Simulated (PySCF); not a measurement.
# LiI at other levels of theory, part 2 of 2

PySCF 2.14.0; each run moves one setting of the base script, with the edits that it forces.

## Step 6: Geometry optimisation

Run 4 changes step after the SCF: casci → optimize.

Contents of input.py:

```python
from pyscf import gto, scf
from pyscf.geomopt.geometric_solver import optimize

mol = gto.M(
    atom='Li 0 0 0; I 0 0 2.413',
    basis='def2-svp',
    ecp={'I': 'def2-svp'},
    charge=0,
    spin=0,
    verbose=4,
)
mf = scf.ROHF(mol)
mf.kernel()
mol_eq = optimize(mf, maxsteps=30)
print('optimised geometry (angstrom)')
print(mol_eq.tostring('raw'))
print('orbital energies (hartree):', mf.mo_energy[..., max(0, mol.nelec[1]-3):mol.nelec[0]+3].round(4))
```

The run is started by

```sh
$ OMP_NUM_THREADS=1 python input.py
```

The log of the run:

```text
[... 36 set-up lines left out, the same as in an earlier log ...]
init E= -272.071838899531
  HOMO = -1.23867833664396  LUMO = -0.389869393484391  gap/eV = 23.09727
cycle= 1 E= -303.245367262256  delta_E= -31.2  |g|= 2.13  |ddm|= 5.22
  HOMO = -0.0613550276518618  LUMO = -0.0180863745630599  gap/eV = 1.17740
cycle= 2 E= -304.013722627413  delta_E= -0.768  |g|= 0.917  |ddm|= 3.34
  HOMO = -0.323508115634633  LUMO = 0.00236547485639615  gap/eV = 8.86747
cycle= 3 E= -304.176180943504  delta_E= -0.162  |g|= 0.074  |ddm|= 0.847
  HOMO = -0.315156539683571  LUMO = -0.00779124501914641  gap/eV = 8.36384
cycle= 4 E= -304.178585172068  delta_E= -0.0024  |g|= 0.0151  |ddm|= 0.12
  HOMO = -0.315613337248563  LUMO = -0.00688734883036091  gap/eV = 8.40086
cycle= 5 E= -304.178795565576  delta_E= -0.00021  |g|= 0.00492  |ddm|= 0.0256
  HOMO = -0.315064606954402  LUMO = -0.00755647181796437  gap/eV = 8.36772
cycle= 6 E= -304.178825905989  delta_E= -3.03e-05  |g|= 0.00103  |ddm|= 0.011
  HOMO = -0.314683968975307  LUMO = -0.00758301496003089  gap/eV = 8.35664
cycle= 7 E= -304.178827403406  delta_E= -1.5e-06  |g|= 0.000172  |ddm|= 0.0025
  HOMO = -0.314671383343652  LUMO = -0.00759067130691271  gap/eV = 8.35609
cycle= 8 E= -304.178827441411  delta_E= -3.8e-08  |g|= 3.02e-05  |ddm|= 0.000419
  HOMO = -0.31467740225866  LUMO = -0.00758849662268712  gap/eV = 8.35631
cycle= 9 E= -304.178827442555  delta_E= -1.14e-09  |g|= 6.37e-06  |ddm|= 9.06e-05
  HOMO = -0.314676036801302  LUMO = -0.00758911055467681  gap/eV = 8.35626
cycle= 10 E= -304.178827442613  delta_E= -5.86e-11  |g|= 1.69e-06  |ddm|= 2.1e-05
  HOMO = -0.314676101875417  LUMO = -0.00758911286457309  gap/eV = 8.35626
Extra cycle  E= -304.178827442616  delta_E= -3.07e-12  |g|= 7.65e-07  |ddm|= 3.75e-06
converged SCF energy = -304.178827442616
Create scanner for <class 'pyscf.grad.rohf.Gradients'>
Create scanner for <class 'pyscf.scf.rohf.ROHF'>
input.py

Current date and time:

#|     Arguments passed to driver run_optimizer():      |#
logIni                    <dir>
maxiter                   30
----------------------------------------------------------
Custom engine selected.
Bonds will be generated from interatomic distances less than 1.20 times sum of covalent radii
6 internal coordinates being used (instead of 6 Cartesians)
Internal coordinate system (atoms numbered from 1):
Distance 1-2
Translation-X 1-2
Translation-Y 1-2
Translation-Z 1-2
Rotation-A 1-2
Rotation-B 1-2
Rotation-C 1-2
> ===== Optimization Info: ====
> Job type: Energy minimization
> Maximum number of optimization cycles: 30
> Initial / maximum trust radius (Angstrom): 0.100 / 0.300
> Convergence Criteria:
> Will converge when all 5 criteria are reached:
>  |Delta-E| < 1.00e-06
>  RMS-Grad  < 3.00e-04
>  Max-Grad  < 4.50e-04
>  RMS-Disp  < 1.20e-03
>  Max-Disp  < 1.80e-03
> === End Optimization Info ===

Geometry optimization cycle 1
Cartesian coordinates (Angstrom)
 Atom        New coordinates             dX        dY        dZ
  Li   0.000000   0.000000   0.000000    0.000000  0.000000  0.000000
   I   0.000000   0.000000   2.413000    0.000000  0.000000 -0.000000

WARN: Mole.unit (angstrom) is changed to Bohr

New geometry
   1 Li     0.000000000000   0.000000000000   0.000000000000 AA    0.000000000000   0.000000000000   0.000000000000 Bohr
   2 I      0.000000000000   0.000000000000   2.413000000000 AA    0.000000000000   0.000000000000   4.559909138575 Bohr

******** <class 'pyscf.scf.hf.ROHF_Scanner'> ********
method = ROHF_Scanner
initial guess = minao
damping factor = 0
level_shift factor = 0
DIIS = <class 'pyscf.scf.diis.CDIIS'>
diis_start_cycle = 1
diis_space = 8
diis_damp = 0
SCF conv_tol = 1e-09
SCF conv_tol_grad = None
SCF max_cycles = 50
direct_scf = True
direct_scf_tol = 1e-13
num. doubly occ = 14  num. singly occ = 0
Set gradient conv threshold to 3.16228e-05
init E= -304.178827442616
  HOMO = -0.314675980009497  LUMO = -0.00758915554454465  gap/eV = 8.35626
cycle= 1 E= -304.178827442617  delta_E= -6.82e-13  |g|= 3.53e-07  |ddm|= 1.73e-06
  HOMO = -0.314675984780296  LUMO = -0.00758916150692457  gap/eV = 8.35626
Extra cycle  E= -304.178827442617  delta_E= -1.71e-13  |g|= 1.64e-07  |ddm|= 8.28e-07
converged SCF energy = -304.178827442617

******** <class 'pyscf.grad.rhf.Gradients_Scanner'> for <class 'pyscf.scf.hf.ROHF_Scanner'> ********
unit = Eh/Bohr
--------------- ROHF_Scanner gradients ---------------
         x                y                z
0 Li     0.0000000000     0.0000000000     0.0007189463
1 I    -0.0000000000    -0.0000000000    -0.0007189463
----------------------------------------------
cycle 1: E = -304.178827443  dE = -304.179  norm(grad) = 0.00101674
Step    0 : Gradient = 7.189e-04/7.189e-04 (rms/max) Energy = -304.1788274426
Hessian Eigenvalues: 5.00000e-02 5.00000e-02 5.00000e-02 ... 5.00000e-02 5.00000e-02 6.18479e-02

Geometry optimization cycle 2
Cartesian coordinates (Angstrom)
 Atom        New coordinates             dX        dY        dZ
  Li  -0.000000  -0.000000  -0.003076   -0.000000 -0.000000 -0.003076
   I   0.000000   0.000000   2.416076    0.000000  0.000000  0.003076
New geometry
   1 Li    -0.000000000000  -0.000000000000  -0.003075692085 AA   -0.000000000000  -0.000000000000  -0.005812215684 Bohr
   2 I      0.000000000000   0.000000000000   2.416075692085 AA    0.000000000000   0.000000000000   4.565721354260 Bohr

******** <class 'pyscf.scf.hf.ROHF_Scanner'> ********
method = ROHF_Scanner
initial guess = minao
damping factor = 0
level_shift factor = 0
DIIS = <class 'pyscf.scf.diis.CDIIS'>
diis_start_cycle = 1
diis_space = 8
diis_damp = 0
SCF conv_tol = 1e-09
SCF conv_tol_grad = None
SCF max_cycles = 50
direct_scf = True
direct_scf_tol = 1e-13
num. doubly occ = 14  num. singly occ = 0
Set gradient conv threshold to 3.16228e-05
init E= -304.178192319113
  HOMO = -0.314650350270206  LUMO = -0.00793131120994861  gap/eV = 8.34625
cycle= 1 E= -304.178831525628  delta_E= -0.000639  |g|= 0.000405  |ddm|= 0.00206
  HOMO = -0.31433938187989  LUMO = -0.00775093546801386  gap/eV = 8.34270
cycle= 2 E= -304.17883164036  delta_E= -1.15e-07  |g|= 0.000158  |ddm|= 0.00083
  HOMO = -0.314401917588103  LUMO = -0.00775425085742665  gap/eV = 8.34431
cycle= 3 E= -304.178831656102  delta_E= -1.57e-08  |g|= 5.76e-05  |ddm|= 0.000279
  HOMO = -0.314404774568998  LUMO = -0.00775204968963994  gap/eV = 8.34445
cycle= 4 E= -304.178831660635  delta_E= -4.53e-09  |g|= 1.73e-05  |ddm|= 0.000172
  HOMO = -0.314405002480205  LUMO = -0.00775062572149743  gap/eV = 8.34449
cycle= 5 E= -304.178831661183  delta_E= -5.49e-10  |g|= 3.09e-06  |ddm|= 6.77e-05
  HOMO = -0.314404753871129  LUMO = -0.00775070124695443  gap/eV = 8.34448
Extra cycle  E= -304.178831661195  delta_E= -1.13e-11  |g|= 1.31e-06  |ddm|= 5.98e-06
converged SCF energy = -304.178831661195

******** <class 'pyscf.grad.rhf.Gradients_Scanner'> for <class 'pyscf.scf.hf.ROHF_Scanner'> ********
unit = Eh/Bohr
--------------- ROHF_Scanner gradients ---------------
         x                y                z
0 Li     0.0000000000     0.0000000000     0.0000092922
1 I    -0.0000000000    -0.0000000000    -0.0000092922
----------------------------------------------
cycle 2: E = -304.178831661  dE = -4.21858e-06  norm(grad) = 1.31412e-05
Step    1 : Displace = 3.076e-03/3.076e-03 (rms/max) Trust = 1.000e-01 (=) Grad = 9.292e-06/9.292e-06 (rms/max) E (change) = -304.1788316612 (-4.219e-06) Quality = 1.010
Hessian Eigenvalues: 5.00000e-02 5.00000e-02 5.00000e-02 ... 5.00000e-02 5.00000e-02 6.10485e-02

Geometry optimization cycle 3
Cartesian coordinates (Angstrom)
 Atom        New coordinates             dX        dY        dZ
  Li  -0.000000  -0.000000  -0.003116   -0.000000 -0.000000 -0.000040
   I   0.000000   0.000000   2.416116    0.000000  0.000000  0.000040
New geometry
   1 Li    -0.000000000000  -0.000000000000  -0.003115965181 AA   -0.000000000000  -0.000000000000  -0.005888320806 Bohr
   2 I      0.000000000000   0.000000000000   2.416115965181 AA    0.000000000000   0.000000000000   4.565797459382 Bohr

******** <class 'pyscf.scf.hf.ROHF_Scanner'> ********
method = ROHF_Scanner
initial guess = minao
damping factor = 0
level_shift factor = 0
DIIS = <class 'pyscf.scf.diis.CDIIS'>
diis_start_cycle = 1
diis_space = 8
diis_damp = 0
SCF conv_tol = 1e-09
SCF conv_tol_grad = None
SCF max_cycles = 50
direct_scf = True
direct_scf_tol = 1e-13
num. doubly occ = 14  num. singly occ = 0
Set gradient conv threshold to 3.16228e-05
init E= -304.178823280421
  HOMO = -0.314404524079934  LUMO = -0.00775509874139058  gap/eV = 8.34436
cycle= 1 E= -304.178831661907  delta_E= -8.38e-06  |g|= 5.58e-06  |ddm|= 2.79e-05
  HOMO = -0.31440045411445  LUMO = -0.00775273792905828  gap/eV = 8.34431
cycle= 2 E= -304.178831661931  delta_E= -2.46e-11  |g|= 2.26e-06  |ddm|= 1.19e-05
  HOMO = -0.314401383986558  LUMO = -0.00775277641968941  gap/eV = 8.34433
Extra cycle  E= -304.178831661935  delta_E= -3.64e-12  |g|= 8.92e-07  |ddm|= 4.64e-06
converged SCF energy = -304.178831661935

******** <class 'pyscf.grad.rhf.Gradients_Scanner'> for <class 'pyscf.scf.hf.ROHF_Scanner'> ********
unit = Eh/Bohr
--------------- ROHF_Scanner gradients ---------------
         x                y                z
0 Li    -0.0000000000    -0.0000000000     0.0000001385
1 I     0.0000000000     0.0000000000    -0.0000001385
----------------------------------------------
cycle 3: E = -304.178831662  dE = -7.40442e-10  norm(grad) = 1.95812e-07
Step    2 : Displace = 4.027e-05/4.027e-05 (rms/max) Trust = 1.414e-01 (+) Grad = 1.385e-07/1.385e-07 (rms/max) E (change) = -304.1788316619 (-7.404e-10) Quality = 1.047
Hessian Eigenvalues: 5.00000e-02 5.00000e-02 5.00000e-02 ... 5.00000e-02 5.00000e-02 6.10485e-02
Converged! =D

    #| If this code has benefited your research, please support us by citing: |#
    #| Wang, L.-P.; Song, C.C. (2016) "Geometry optimization made simple with |#
    #| translation and rotation coordinates", J. Chem, Phys. 144, 214108.     |#
    #|                                     |#
optimised geometry (angstrom)
Li         -0.00000000       -0.00000000       -0.00311597
I           0.00000000        0.00000000        2.41611597
orbital energies (hartree): [-0.3456 -0.3147 -0.3147 -0.0076  0.0907  0.1016]
```

Wall time 2.9 s (1 thread of Intel Xeon Platinum 8488C, shared host).

Outcome: at the starting geometry E(SCF) = -304.178827 Eh (no change), 10 cycles, optimised bond 2.419 Å in 3 steps; the optimisation lowers the energy by 0.000 eV.

Relaxation path:

| step | energy from step 1 (hartree) |
| --- | --- |
| 1 | 0.000000 |
| 2 | -0.000004 |
| 3 | -0.000004 |

The bond:

```
  bond  before (Å)  after (Å)  change (Å)
Li1–I2       2.413      2.419      +0.006
```

## Step 7: Gradient

Run 5 changes step after the SCF: casci → gradient.

Contents of input.py:

```python
from pyscf import gto, scf

mol = gto.M(
    atom='Li 0 0 0; I 0 0 2.413',
    basis='def2-svp',
    ecp={'I': 'def2-svp'},
    charge=0,
    spin=0,
    verbose=4,
)
mf = scf.ROHF(mol)
mf.kernel()
mf.nuc_grad_method().kernel()
mf.dip_moment()
print('orbital energies (hartree):', mf.mo_energy[..., max(0, mol.nelec[1]-3):mol.nelec[0]+3].round(4))
```

The run is started by

```sh
$ OMP_NUM_THREADS=1 python input.py
```

The log of the run (excerpt; [...] marks lines left out):

```text
[lines on the frontier levels of each cycle are left out]
[... 36 set-up lines left out, the same as in an earlier log ...]
init E= -272.071838899531
cycle= 1 E= -303.245367262256  delta_E= -31.2  |g|= 2.13  |ddm|= 5.22
cycle= 2 E= -304.013722627413  delta_E= -0.768  |g|= 0.917  |ddm|= 3.34
cycle= 3 E= -304.176180943504  delta_E= -0.162  |g|= 0.074  |ddm|= 0.847
cycle= 4 E= -304.178585172068  delta_E= -0.0024  |g|= 0.0151  |ddm|= 0.12
cycle= 5 E= -304.178795565576  delta_E= -0.00021  |g|= 0.00492  |ddm|= 0.0256
cycle= 6 E= -304.178825905989  delta_E= -3.03e-05  |g|= 0.00103  |ddm|= 0.011
cycle= 7 E= -304.178827403406  delta_E= -1.5e-06  |g|= 0.000172  |ddm|= 0.0025
cycle= 8 E= -304.178827441411  delta_E= -3.8e-08  |g|= 3.02e-05  |ddm|= 0.000419
cycle= 9 E= -304.178827442555  delta_E= -1.14e-09  |g|= 6.37e-06  |ddm|= 9.06e-05
cycle= 10 E= -304.178827442613  delta_E= -5.86e-11  |g|= 1.69e-06  |ddm|= 2.1e-05
Extra cycle  E= -304.178827442616  delta_E= -3.07e-12  |g|= 7.65e-07  |ddm|= 3.75e-06
converged SCF energy = -304.178827442616

******** <class 'pyscf.grad.rohf.Gradients'> for <class 'pyscf.scf.rohf.ROHF'> ********
unit = Eh/Bohr
--------------- ROHF gradients ---------------
         x                y                z
0 Li    -0.0000000000    -0.0000000000     0.0007190169
1 I     0.0000000000     0.0000000000    -0.0007190169
----------------------------------------------
Dipole moment(X, Y, Z, Debye):  0.00000, -0.00000, -7.89621
orbital energies (hartree): [-0.3456 -0.3147 -0.3147 -0.0076  0.0907  0.1016]
```

Run time: 1.2 s. Hardware: 1 thread of Intel Xeon Platinum 8488C, shared host.

Outcome: E(SCF) = -304.178827 Eh (no change), 10 cycles, μ = 7.90 D, gradient on the second atom -0.0007 Eh/bohr.

## Step 8: Comparison

This closing draws on all 2 parts.

```
                  run  E(SCF) (hartree)  from base (eV)  cycles  SCF dipole (D)                           after the SCF
                 base       -304.178827               0      10            7.90             CASCI correlation -0.009 eV
            SCF alone       -304.178827          0.0000      10            7.90                                     n/a
                  MP2       -304.178827          0.0000      10            7.90  MP2 correlation -3.389 eV, core frozen
          pbe0 (ROKS)       -305.279723  not comparable      10            7.43                                     n/a
geometry optimisation       -304.178827          0.0000      10             n/a                  bond 2.419 Å, 0.000 eV
             gradient       -304.178827          0.0000      10            7.90                                     n/a
```

SCF columns refer to the geometry typed in the script.

Wall time on 1 thread of Intel Xeon Platinum 8488C, shared host, start-up included: base 0.85 s; SCF alone 0.58 s; MP2 0.71 s; pbe0 (ROKS) 1.9 s; geometry optimisation 2.9 s; gradient 1.2 s.

What this shows: A lower total energy from another functional means nothing by itself.
